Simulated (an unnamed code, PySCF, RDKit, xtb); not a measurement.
**WH2SO2F2: ranking a sample of isomers**

A sample of isomers of WH2SO2F2 is drawn. Aim: find which of them has the lowest free energy at 298.15 K, then its properties. The sample is small against all isomers, and the most stable one of this formula need not be in it. One structure proposed beforehand is put among the starts (marked given), to see whether the search confirms or beats it.

Plan: many cheap relaxations first (GFN2-xTB), then density-functional screening, relaxation at PBE0-D4/def2-SVP, vibrations (at GFN2-xTB) and a final energy. The numbers are computed, not measured.

3 further runs of the same task are left out: 3 set aside as unsound or not needed.

## (1) Candidates

Isomers were drawn by moving bonds and hydrogen atoms under normal valences; this is a sample, not all of them. O–O, O–halogen and N–halogen bonds and N–N–N chains are not drawn. That gives 1 candidate.

```csv
label,SMILES,spin
c109,[OH][W]([OH])([F])([F])=[S],singlet
```

Candidates are built by distance geometry, with a force field where one applies, in up to four conformers (letters a to d). 6 more come from a given structure, shaken or with two atoms exchanged.

## (2) First filter: tight binding

All 10 starts are relaxed the same way. One of them, c458 (given structure with two atoms exchanged), in full:

start.xyz

```xyz
8
c458
F     -1.205000     0.257000    -1.166200
F     -0.433400    -1.105400     1.181400
O     -0.657800     2.168100    -0.778400
O      1.145400    -0.723300    -1.213500
S     -0.577900     2.215300     1.282500
W      0.238600     0.540300     0.113500
H     -0.095900    -1.819300     1.709300
H      1.678200    -1.589800    -1.184300
```

Started as:

```sh
$ xtb start.xyz --gfn 2 --opt
```

The program printed (excerpt; [...] marks lines left out):

```text
* xtb version 6.7.1
[...]
          :  # basis functions                  38          :
[...]
          :  # electrons                        40          :
[...]
          :  Hamiltonian                  GFN2-xTB          :
[...]
          :  net charge                          0          :
          :  unpaired electrons                  0          :
[...]
   *** convergence criteria satisfied after 39 iterations ***
[...]
   *** GEOMETRY OPTIMIZATION CONVERGED AFTER 69 ITERATIONS ***
[...]
   *** convergence criteria satisfied after 3 iterations ***
[...]
         ::                     SUMMARY                     ::
         :::::::::::::::::::::::::::::::::::::::::::::::::::::
         :: total energy             -24.523527119907 Eh    ::
         :: gradient norm              0.000610077992 Eh/a0 ::
         :: HOMO-LUMO gap              3.882688674943 eV    ::
         ::.................................................::
         :: SCC energy               -24.588366341776 Eh    ::
         :: -> isotropic ES           -0.073469717321 Eh    ::
         :: -> anisotropic ES         -0.009977112347 Eh    ::
         :: -> anisotropic XC          0.000042383305 Eh    ::
         :: -> dispersion             -0.006113524517 Eh    ::
         :: repulsion energy           0.064839221869 Eh    ::
         :: add. restraining           0.000000000000 Eh    ::
         :: total charge              -0.000000000000 e     ::
         :::::::::::::::::::::::::::::::::::::::::::::::::::::
[...]
        20        2.0000           -0.4237778             -11.5316 (HOMO)
        21                         -0.2810916              -7.6489 (LUMO)
[...]
     #   Z          covCN         q      C6AA      α(0)
     1   9          0.758    -0.332    12.695     4.208
     2   9          0.759    -0.471    14.447     4.489
     3   8          0.830    -0.626    26.779     6.937
     4   8          1.631    -0.489    22.671     6.427
     5  16          1.855    -0.194   149.291    20.565
     6  74          4.105     1.519   343.673    40.887
     7   1          0.922     0.228     0.966     1.537
     8   1          0.805     0.364     0.555     1.171
[...]
     #   Z sym  total        # sym  WBO       # sym  WBO       # sym  WBO
 ---------------------------------------------------------------------------
     1   9      1.125 --     6      0.923
     2   9      0.927 --     6      0.735
     3   8      2.192 --     6      1.930
     4   8      2.222 --     6      1.173     8      0.805
     5  16      2.495 --     6      1.296     7      0.906
     6  74      6.138 --     3      1.930     5      1.296     4      1.173
                             1      0.923     2      0.735
     7   1      0.948 --     5      0.906
     8   1      0.867 --     4      0.805
 ---------------------------------------------------------------------------
[...]
molecular dipole:
                 x           y           z       tot (Debye)
 q only:        1.232      -0.434       0.583
   full:        1.054      -1.403      -0.513       4.648
molecular quadrupole (traceless):
[...]
          | TOTAL ENERGY              -24.523527119907 Eh   |
          | GRADIENT NORM               0.000610077992 Eh/α |
          | HOMO-LUMO GAP               3.882688674943 eV   |
           -------------------------------------------------
[...]
```

## (3) What the search left

10 of the 10 relaxations converged; 5 ended on a minimum already found. 5 distinct structures remain:

```csv
label,start,SMILES after,spin,energy (kcal/mol)
c109c,drawn,[OH][W]([OH])([F])([F])=[S],singlet,0.0
c950,altered,[OH][W]([OH])([F])([F])=[S],singlet,1.1
c575,altered,[O][W]([OH])([F])([F])[SH] ‡,singlet,9.0
c458,altered,[O][W]([OH])([F])([F])[SH] ‡,singlet,20.7
c607,altered,[O][W]([OH])([F])([F])[SH] ‡,triplet,92.1
```

‡ marks the bonded skeleton alone, with all bonds drawn single: no Lewis structure was assigned that passes a check against the bond lengths.

GFN2-xTB has no spin polarisation, so it can't rank spin states and is rough for open shells.

## (4) Screening with a density functional

A choice of the minima (the low ones first, few conformers of a pattern, up to a cap) and the lowest that fell apart get a single point at r2SCAN-D4/def2-SVP on the tight-binding geometry. The lowest singlets are also tried as triplets at the same geometry (label ending in t). The first, c109c:

input.yaml

```yaml
crystal:
  periodic: [false, false, false]
  atoms:
    - symbol: F
      position_ang: [0.524878, 1.858775, -1.210438]
    - symbol: F
      position_ang: [-1.564803, 1.650333, 0.029515]
    - symbol: O
      position_ang: [-1.158044, -0.780654, 0.501269]
    - symbol: O
      position_ang: [1.101969, -0.552643, -0.824252]
    - symbol: S
      position_ang: [-1.556689, -0.130765, -2.663172]
    - symbol: W
      position_ang: [-0.506943, 0.340562, -0.805270]
    - symbol: H
      position_ang: [-1.624538, -1.307415, 1.163262]
    - symbol: H
      position_ang: [1.981016, -0.930937, -0.954626]
basis:
  gaussian: {orbitals: def2-SVP}
hamiltonian: {xc: r2scan, dispersion: d4}
scf: {lower_state_search: off}
output: {orbitals: {seedname: orbitals}}
```

Started as:

```sh
$ dft run input.yaml --threads 2 --pin off --max-ram 5220MiB --events-out events.jsonl --progress --plain --runs-dir runs
```

The program printed (excerpt; [...] marks lines left out):

```text
Warning: RAYON_NUM_THREADS=2 ignored (pool sized by the plan → 2); use --threads N
Functional definition: r2SCAN
  name "r2SCAN"
[...]
1210 factors; their error is unknown
[...]
mean field -22212.95772516 eV, -816.3111399163 hartree, gradient 6.1e-6 eV, S^2 0.000000; 0 other end points of the search recorded, 0 dependent functions left out
reference -22212.95774911 eV, -816.3111407962 hartree; 33, 33 occupied and 83, 83 virtual orbitals, 1210 factors
Total energy: -22213.00885483 eV, -816.3130188968 hartree
Checks for a lower state left out: stability, starts, cluster_reference, orbital_swaps, neighbouring_geometries, increment
```

It took 3.3 s on 2 threads of Arm Neoverse V2, shared host; peak memory 0.15 GiB.

Relative energies in kcal/mol, each column from its lowest structure that stays in one piece:

```csv
label,SMILES,spin,GFN2-xTB,r2SCAN-D4/def2-SVP
c109c,[OH][W]([OH])([F])([F])=[S],singlet,0.0,0.0
c950,[OH][W]([OH])([F])([F])=[S],singlet,1.1,1.6
c575,[O][W]([OH])([F])([F])[SH] ‡,singlet,9.0,2.2
c458,[O][W]([OH])([F])([F])[SH] ‡,singlet,20.7,13.1
c575t,[O][W]([OH])([F])([F])[SH] ‡,triplet,–,69.6
c109ct,[OH][W]([OH])([F])([F])=[S],triplet,–,78.1
```

‡ marks the bonded skeleton alone, with all bonds drawn single: no Lewis structure was assigned that passes a check against the bond lengths.

## (5) Refinement at PBE0-D4/def2-SVP

4 candidates are relaxed at PBE0-D4/def2-SVP (chosen among the lowest in one piece). The first, c109c:

input.yaml: that of step 4 with these lines changed.

```diff
@@ -20,5 +20,10 @@
 basis:
-  gaussian: {orbitals: def2-SVP}
-hamiltonian: {xc: r2scan, dispersion: d4}
-scf: {lower_state_search: off}
-output: {orbitals: {seedname: orbitals}}
+  gaussian:
+    orbitals: def2-SVP
+hamiltonian:
+  xc: pbe0
+  dispersion: d4
+scf:
+  lower_state_search: off
+relax:
+  f_tol: 0.006
```

Started as:

```sh
$ dft run input.yaml --threads 2 --pin off --max-ram 5220MiB --events-out events.jsonl --progress --plain --runs-dir runs
```

The program printed (excerpt; [...] marks lines left out):

```text
Warning: RAYON_NUM_THREADS=2 ignored (pool sized by the plan → 2); use --threads N
[...]
Functional definition: PBE0
  name "PBE0"
[...]
1191 factors; integrals over basis functions are off by at most 1.9e-4 eV
[...]
mean field -22202.70898778 eV, -815.9345057643 hartree, gradient 8.6e-6 eV, S^2 0.000000; 0 other end points of the search recorded, 0 dependent functions left out
[...]
reference -22202.70903881 eV, -815.9345076395 hartree; 33, 33 occupied and 83, 83 virtual orbitals, 1191 factors
relax step   1: F+E_penalty+E_count = -22202.89701358 eV  Δ(F+E_penalty+E_count) = +0.000e0 eV  max|allowed force component| = 1.696e0 eV/Å  Δτ_max = 0.0000 Å  (19 SCF iters, accepted)
[...]
relax step   9: F+E_penalty+E_count = -22203.16254697 eV  Δ(F+E_penalty+E_count) = -1.694e-4 eV  max|allowed force component| = 8.389e-3 eV/Å  Δτ_max = 0.0047 Å  (25 SCF iters, accepted)
[...]
Total energy: -22203.20627139 eV, -815.9527805998 hartree
Atom 0 at     0.451700     1.891903    -1.184579 Å, force     0.001476     0.002139    -0.000416 eV/Å
Atom 1 at    -1.605422     1.395761     0.124694 Å, force    -0.002995     0.002489     0.003046 eV/Å
Atom 2 at    -0.898872    -0.963662     0.471354 Å, force    -0.001510    -0.000891     0.001886 eV/Å
Atom 3 at     1.105292    -0.668768    -1.159507 Å, force     0.000656    -0.000363     0.000501 eV/Å
Atom 4 at    -1.619162    -0.156274    -2.594205 Å, force    -0.000868    -0.000660    -0.001001 eV/Å
Atom 5 at    -0.465179     0.287926    -0.881590 Å, force     0.002759    -0.002650    -0.002881 eV/Å
Atom 6 at    -1.639812    -0.779249     1.063049 Å, force     0.000854    -0.000188    -0.000779 eV/Å
Atom 7 at     1.868301    -0.860379    -0.602929 Å, force    -0.000373     0.000125    -0.000356 eV/Å
Dipole moment:     0.292699    -0.363852     0.444692 e Å
Checks for a lower state left out: stability, starts, cluster_reference, orbital_swaps, neighbouring_geometries, increment
```

Run time: 1.9 min. Hardware: 2 threads of Arm Neoverse V2, shared host; peak memory 0.24 GiB.

Energy change by step (eV): 0.0000, -0.0941, -0.1244, -0.1402, -0.1750, -0.2416, -0.2633, -0.2654, -0.2655, -0.2656, -0.2657, -0.2658, -0.2661, -0.2670, -0.2296, -0.2699, -0.2753, -0.2763, -0.2778, -0.2807, -0.2272, -0.2882, -0.2889, -0.2978, -0.3015, -0.2911, -0.3037, -0.3082, -0.3082, -0.3087.

After the run. Bond lengths: F1–W6 1.872 Å, F2–W6 1.882 Å, O3–W6 1.893 Å, O4–W6 1.860 Å, S5–W6 2.112 Å, O3–H7 0.966 Å, O4–H8 0.964 Å. Some angles: F1–W6–F2 83.0°, F1–W6–O3 142.6°, F1–W6–O4 90.2°, F1–W6–S5 108.5°, F2–W6–O3 82.4°, F2–W6–O4 153.5°, F2–W6–S5 103.1°, O3–W6–O4 87.7°, O3–W6–S5 108.4°, O4–W6–S5 103.4°.

## (6) Ranking at PBE0-D4/def2-SVP

```csv
label,spin,r2SCAN-D4/def2-SVP (kcal/mol),"PBE0-D4/def2-SVP, relaxed (kcal/mol)",time
c109c,singlet,0.0,0.0,1.9 min
c950,singlet,1.6,0.3,95 s
c575,singlet,2.2,3.7,2.2 min
c458,singlet,13.1,9.2,52 s
```

c109c: Bond lengths: F1–W6 1.872 Å, F2–W6 1.882 Å, O3–W6 1.893 Å, O4–W6 1.860 Å, S5–W6 2.112 Å, O3–H7 0.966 Å, O4–H8 0.964 Å. Some angles: F1–W6–F2 83.0°, F1–W6–O3 142.6°, F1–W6–O4 90.2°, F1–W6–S5 108.5°, F2–W6–O3 82.4°, F2–W6–O4 153.5°, F2–W6–S5 103.1°, O3–W6–O4 87.7°, O3–W6–S5 108.4°, O4–W6–S5 103.4°.

c950: Bond lengths: F1–W6 1.900 Å, F2–W6 1.857 Å, O3–W6 1.874 Å, O4–W6 1.874 Å, S5–W6 2.114 Å, O3–H7 0.964 Å, O4–H8 0.964 Å. Some angles: F1–W6–F2 151.7°, F1–W6–O3 82.2°, F1–W6–O4 82.2°, F1–W6–S5 103.8°, F2–W6–O3 89.7°, F2–W6–O4 89.7°, F2–W6–S5 104.5°, O3–W6–O4 145.7°, O3–W6–S5 106.7°, O4–W6–S5 106.7°.

c575: Bond lengths: F1–W6 1.865 Å, F2–W6 1.875 Å, O3–W6 1.680 Å, O4–W6 1.865 Å, S5–W6 2.388 Å, S5–H7 1.351 Å, O4–H8 0.964 Å. Some angles: F1–W6–F2 85.0°, F1–W6–O3 102.6°, F1–W6–O4 156.9°, F1–W6–S5 79.4°, F2–W6–O3 114.2°, F2–W6–O4 90.2°, F2–W6–S5 135.9°, O3–W6–O4 99.9°, O3–W6–S5 109.4°, O4–W6–S5 88.6°.

c458: Bond lengths: F1–W6 1.857 Å, F2–W6 1.928 Å, O3–W6 1.703 Å, O4–W6 1.858 Å, S5–W6 2.332 Å, S5–H7 1.353 Å, O4–H8 0.967 Å. Some angles: F1–W6–F2 85.2°, F1–W6–O3 95.9°, F1–W6–O4 120.9°, F1–W6–S5 124.4°, F2–W6–O3 166.6°, F2–W6–O4 91.4°, F2–W6–S5 82.8°, O3–W6–O4 99.4°, O3–W6–S5 85.7°, O4–W6–S5 113.5°.

## (7) Vibrations and thermal terms

The lowest few in one piece go on as finalists. In this search the thermal terms come from GFN2-xTB at its own nearest minimum. The first, c109c:

start.xyz

```xyz
8
c109c
F      0.451700     1.891903    -1.184579
F     -1.605422     1.395761     0.124694
O     -0.898872    -0.963662     0.471354
O      1.105292    -0.668768    -1.159507
S     -1.619162    -0.156274    -2.594205
W     -0.465179     0.287926    -0.881590
H     -1.639812    -0.779249     1.063049
H      1.868301    -0.860379    -0.602929
```

Started as:

```sh
$ xtb start.xyz --gfn 2 --ohess tight
```

The program printed (excerpt; [...] marks lines left out):

```text
* xtb version 6.7.1
[...]
          :  # basis functions                  38          :
[...]
          :  # electrons                        40          :
[...]
          :  Hamiltonian                  GFN2-xTB          :
[...]
          :  net charge                          0          :
          :  unpaired electrons                  0          :
[...]
   *** convergence criteria satisfied after 24 iterations ***
[...]
   *** GEOMETRY OPTIMIZATION CONVERGED AFTER 27 ITERATIONS ***
[...]
   *** convergence criteria satisfied after 4 iterations ***
[...]
         ::                     SUMMARY                     ::
         :::::::::::::::::::::::::::::::::::::::::::::::::::::
         :: total energy             -24.556446672889 Eh    ::
         :: gradient norm              0.000321333011 Eh/a0 ::
         :: HOMO-LUMO gap              3.470099415067 eV    ::
         ::.................................................::
         :: SCC energy               -24.624394646279 Eh    ::
         :: -> isotropic ES           -0.084432776486 Eh    ::
         :: -> anisotropic ES         -0.005031573401 Eh    ::
         :: -> anisotropic XC         -0.000171772653 Eh    ::
         :: -> dispersion             -0.006030295785 Eh    ::
         :: repulsion energy           0.067947973390 Eh    ::
         :: add. restraining           0.000000000000 Eh    ::
         :: total charge               0.000000000000 e     ::
         :::::::::::::::::::::::::::::::::::::::::::::::::::::
[...]
        20        2.0000           -0.3886983             -10.5770 (HOMO)
        21                         -0.2611735              -7.1069 (LUMO)
[...]
     #   Z          covCN         q      C6AA      α(0)
     1   9          0.758    -0.376    13.228     4.296
     2   9          0.758    -0.376    13.228     4.296
     3   8          1.633    -0.528    23.520     6.546
     4   8          1.633    -0.528    23.517     6.546
     5  16          0.947    -0.393   156.318    21.147
     6  74          4.119     1.480   347.445    41.111
     7   1          0.805     0.361     0.564     1.179
     8   1          0.805     0.361     0.564     1.179
[...]
          | TOTAL ENERGY              -24.556446672806 Eh   |
          | TOTAL ENTHALPY            -24.518193495508 Eh   |
          | TOTAL FREE ENERGY         -24.563931719270 Eh   |
          | GRADIENT NORM               0.000321753304 Eh/α |
[...]
```

## (8) Zero-point energy and free-energy terms

As xtb prints them, at 298.15 K, with its own treatment of low modes:

```csv
label,SMILES,spin,lowest mode (cm⁻¹),zero-point (kcal/mol),G − E (kcal/mol)
c109c,[OH][W]([OH])([F])([F])=[S],singlet,91,17.4,-4.7
c950,[OH][W]([OH])([F])([F])=[S],singlet,100,17.6,-4.0
c575,[O][W]([OH])([F])([F])[SH] ‡,singlet,75,15.8,-6.4
c458,[O][W]([OH])([F])([F])[SH] ‡,singlet,49,16.1,-6.3
```

‡ marks the bonded skeleton alone, with all bonds drawn single: no Lewis structure was assigned that passes a check against the bond lengths.

## (9) Last filter: a higher level

Each finalist gets a single point at CCSD(T)/def2-SVP + MP2/def2-TZVPP - MP2/def2-SVP.

c109c, CCSD(T)/def2-SVP:

input.yaml

```yaml
crystal:
  periodic: [false, false, false]
  atoms:
    - {symbol: F, position_ang: [0.451700, 1.891903, -1.184579]}
    - {symbol: F, position_ang: [-1.605422, 1.395761, 0.124694]}
    - {symbol: O, position_ang: [-0.898872, -0.963662, 0.471354]}
    - {symbol: O, position_ang: [1.105292, -0.668768, -1.159507]}
    - {symbol: S, position_ang: [-1.619162, -0.156274, -2.594205]}
    - {symbol: W, position_ang: [-0.465179, 0.287926, -0.881590]}
    - {symbol: H, position_ang: [-1.639812, -0.779249, 1.063049]}
    - {symbol: H, position_ang: [1.868301, -0.860379, -0.602929]}
basis:
  gaussian:
    orbitals: def2-SVP
total_charge: 0
correlation:
  method: ccsd_t
  frozen_orbitals: {O: 1, S: 5, F: 1, H: 0, W: 0}
```

Started as:

```sh
$ dft run input.yaml --threads 2 --pin off --max-ram 5220MiB --events-out events.jsonl --progress --plain --runs-dir runs
```

The program printed (excerpt; [...] marks lines left out):

```text
Warning: RAYON_NUM_THREADS=2 ignored (pool sized by the plan → 2); use --threads N
Functional definition: HF
  name "HF"
[...]
1090 factors; integrals over basis functions are off by at most 1.2e-3 eV
[...]
mean field -22134.61826806 eV, -813.4322179682 hartree, gradient 3.0e-6 eV, S^2 0.000000; 0 other end points of the search recorded, 0 dependent functions left out
9 core orbitals not correlated: weight in the atoms' cores, before any rotation towards them, 1.000 or more for the frozen orbitals, at most 0.000 for the correlated occupied ones
reference -22134.61826806 eV, -813.4322179682 hartree; 24, 24 occupied and 83, 83 virtual orbitals, 1090 factors
second order -34.53374721 eV of doubles, -0.00000000 eV of singles
cycle   1  -31.87902654 eV  change     2.7e0 eV  update   2.8e-1
[...]
cycle  13  -33.60027907 eV  change   -5.7e-5 eV  update   1.4e-5
perturbative correction -1.36512198 eV, -0.0501673073 hartree
Total energy: -22169.58366911 eV, -814.7171727564 hartree
```

Run time: 41 s. Hardware: 2 threads of Arm Neoverse V2, shared host; peak memory 0.74 GiB.

## (10) c109c at MP2/def2-TZVPP

input.yaml: that of step 9 with these lines changed.

```diff
@@ -12,7 +12,3 @@
 basis:
-  gaussian:
-    orbitals: def2-SVP
-total_charge: 0
-correlation:
-  method: ccsd_t
-  frozen_orbitals: {O: 1, S: 5, F: 1, H: 0, W: 0}
+  gaussian: {orbitals: def2-TZVPP}
+correlation: {method: mp2, frozen_orbitals: {O: 1, S: 5, F: 1, H: 0, W: 0}}
```

Started as:

```sh
$ dft run input.yaml --threads 2 --pin off --max-ram 5220MiB --events-out events.jsonl --progress --plain --runs-dir runs
```

The program printed:

```text
Warning: RAYON_NUM_THREADS=2 ignored (pool sized by the plan → 2); use --threads N
Functional definition: HF
  name "HF"
  exchange = exact_x
  correlation = 0
1614 factors; integrals over basis functions are off by at most 7.9e-4 eV
mean field evaluation 1: about -22140.7325 eV, gradient 7.7e1 eV
mean field evaluation 2: about -22141.0676 eV, gradient 7.7e1 eV
mean field evaluation 4: about -22151.2106 eV, gradient 1.2e1 eV
mean field evaluation 8: about -22151.5667 eV, gradient 1.2e0 eV
mean field evaluation 16: about -22151.5715 eV, gradient 1.7e-6 eV
mean field -22151.57152677 eV, -814.0552387344 hartree, gradient 1.9e-6 eV, S^2 0.000000; 0 other end points of the search recorded, 0 dependent functions left out
9 core orbitals not correlated: weight in the atoms' cores, before any rotation towards them, 1.000 or more for the frozen orbitals, at most 0.000 for the correlated occupied ones
reference -22151.57152677 eV, -814.0552387344 hartree; 24, 24 occupied and 217, 217 virtual orbitals, 1614 factors
second order -45.50745283 eV of doubles, -0.00000000 eV of singles
Total energy: -22197.07897960 eV, -815.7276067798 hartree
```

Run time: 9.6 s. Hardware: 2 threads of Arm Neoverse V2, shared host; peak memory 0.66 GiB.

[end of part 1 of 2]
